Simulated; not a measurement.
# HfGe3: a trial structure relaxed

Aim: relax a trial structure of HfGe3 and see where it ends.

Program: an electronic-structure code. Level of theory: DFT PBE, scalar-relativistic, plane waves, PAW. These are calculated values, not measurements.

### Step 1. The starting structure

It takes space group Pm-3m (No. 221, cubic). Conventional cell: a = 4.609 Å, b = 4.609 Å, c = 4.609 Å, α = 90.00°, β = 90.00°, γ = 90.00°. Hf (site symmetry m-3m) has 12 Ge at 3.26 Å in its first shell of neighbours. Ge (site symmetry 4/mmm) is surrounded by 4 Hf at 3.26 Å and 8 Ge at 3.26 Å.

Structure file:

```
Hf Ge
1.0
     4.60891    0.00000    0.00000
     0.00000    4.60891    0.00000
     0.00000    0.00000    4.60891
Hf Ge
1 3
Direct
  0.00000 0.00000 0.00000
  0.00000 0.50000 0.50000
  0.50000 0.50000 0.00000
  0.50000 0.00000 0.50000
```

A structure generator made this guess: species swapped into a database cell of Zr3Al (Pm-3m, No. 221), with Ge on the Zr sites and Hf on the Al sites. The dimensions are guesses.

### Step 2. A first look at the guess

Input file input.yaml:

```yaml
crystal:
  lattice:
    - [4.608909, 0.0, 0.0]
    - [0.0, 4.608909, 0.0]
    - [0.0, 0.0, 4.608909]
  atoms:
    - { symbol: Hf, position: [0.0, 0.0, 0.0] }
    - { symbol: Ge, position: [0.0, 0.5, 0.5] }
    - { symbol: Ge, position: [0.5, 0.5, 0.0] }
    - { symbol: Ge, position: [0.5, 0.0, 0.5] }
basis:
  ecutwfc: 420
kpoints:
  mp_grid: { grid: [4, 4, 4] }
hamiltonian:
  xc: pbe
scf:
  occupations: { method: gaussian, width: 0.1 }
  lower_state_search: "off"
output:
  forces: true
  stress: true
  eigenvalues: true
```

The run is started by

```console
$ dft run input.yaml --threads 1 --pin off --max-ram 2560MiB --backend cpu --events-out ev --progress --plain --runs-dir out
```

Further runs follow: rough relaxation on the coarse mesh; final relaxation.

What does the calculation give? Wanted: conventional cell; volume; energy over the elements; gap on the mesh.

The runs gave:

| quantity | value |
| --- | --- |
| symmetry at the end (tolerance 0.05 Å) | space group Pm-3m (No. 221) |
| conventional cell | a = 4.192 Å, b = 4.192 Å, c = 4.192 Å, α = 90.00°, β = 90.00°, γ = 90.00° |
| volume | 18.42 Å³/atom |
| energy over the elements | -0.05 eV/atom |
| gap on the mesh | none (metal) |

The space group Pm-3m (No. 221) is kept, and the volume per atom shrinks by 24.8 % from the first guess. The formation energy of this structure is too near zero to say whether it is bound against the elements. No finished test with a distortion of lower symmetry is shown, so the end may be a saddle point. Spin-orbit coupling is left out for Hf.

Wall-clock times with 4 atoms in the input, where recorded: PBE single point, 3.9 s; PBE cell relaxation (2 runs), 26 to 52 s each. They ran on one thread of Intel Xeon at 2.5 GHz (Skylake/Cascade Lake). This isn't a like-for-like benchmark. The hosts were shared, and the program was a development build.
